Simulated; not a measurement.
# C₂H₃FOSi: geometry optimisation

Aim: relax C₂H₃FOSi at this level.

Computed with an electronic-structure code. Level: RKS PBE-D4/def2-SVP.

1 further run of the same task is left out (set aside as unsound or not needed).

## (1) Starting geometry

SMILES `F[SiH]1C=CO1`, 8 atoms, charge 0, spin multiplicity 1.

Atoms are counted from 1 here; the program's logs count them from 0.

Bond lengths: F1–Si2 1.629 Å, Si2–C3 1.836 Å, Si2–O5 1.756 Å, Si2–H6 1.491 Å, C3–C4 1.365 Å, C3–H7 1.094 Å, C4–O5 1.387 Å, C4–H8 1.106 Å. Angles: F1–Si2–C3 121.3°, F1–Si2–O5 111.9°, F1–Si2–H6 106.2°, C3–Si2–O5 78.9°, C3–Si2–H6 123.0°, O5–Si2–H6 112.2°, Si2–C3–C4 83.2°, Si2–C3–H7 147.0°, C4–C3–H7 129.4°, C3–C4–O5 112.0°, C3–C4–H8 131.9°, O5–C4–H8 116.1°, Si2–O5–C4 85.7°.

Coordinates:

```
F    -1.6637    1.2987    1.1130
Si   -0.4291    0.9191    0.1202
C     0.7869   -0.3827    0.5633
C     0.2073   -1.0509   -0.4769
O    -0.8653   -0.3516   -1.0105
H    -0.0479    2.1834   -0.5729
H     1.6516   -0.6611    1.1726
H     0.4523   -2.0124   -0.9646
```

## (2) Relaxation

input.yaml reads:

```yaml
crystal:
  periodic: [false, false, false]
  atoms:
    - { symbol: F, position_ang: [-1.663678, 1.298744, 1.112952] }
    - { symbol: Si, position_ang: [-0.429072, 0.919134, 0.120167] }
    - { symbol: C, position_ang: [0.786893, -0.382672, 0.563278] }
    - { symbol: C, position_ang: [0.207262, -1.050915, -0.476906] }
    - { symbol: O, position_ang: [-0.865333, -0.351575, -1.010503] }
    - { symbol: H, position_ang: [-0.04794, 2.183428, -0.572942] }
    - { symbol: H, position_ang: [1.651636, -0.661092, 1.172559] }
    - { symbol: H, position_ang: [0.452332, -2.012354, -0.964605] }
basis:
  gaussian: { orbitals: def2-SVP }
hamiltonian:
  xc: pbe
  dispersion: d4
output:
  forces: true
relax:
  f_tol: 0.003
  max_steps: 120
```

On the command line:

```console
dft run input.yaml --threads 1 --pin off --max-ram 2560MiB --backend cpu --events-out ev --progress --plain --runs-dir out
```

Q: Predict the outcome of this session. Wanted: energy gained; root mean square move; dipole moment.

**Answer**, as computed:

| quantity | value |
| --- | --- |
| energy gained | 0.0002 eV |
| root mean square move | 0.005 Å |
| dipole moment | 1.79 D |

What this shows: Bond lengths: F1–Si2 1.629 Å, Si2–C3 1.837 Å, Si2–O5 1.756 Å, Si2–H6 1.492 Å, C3–C4 1.365 Å, C3–H7 1.094 Å, C4–O5 1.387 Å, C4–H8 1.106 Å. Angles: F1–Si2–C3 121.4°, F1–Si2–O5 111.8°, F1–Si2–H6 106.4°, C3–Si2–O5 78.8°, C3–Si2–H6 122.8°, O5–Si2–H6 112.3°, Si2–C3–C4 83.2°, Si2–C3–H7 146.9°, C4–C3–H7 129.4°, C3–C4–O5 112.0°, C3–C4–H8 131.9°, O5–C4–H8 116.1°, Si2–O5–C4 85.7°. No frequencies were computed here.

Of two timed runs behind this, the shorter took 0.96 s of wall time and the longer 38 s, on one thread of Intel Xeon at 2.5 GHz (Skylake/Cascade Lake). The hosts were shared, and the program was a development build.
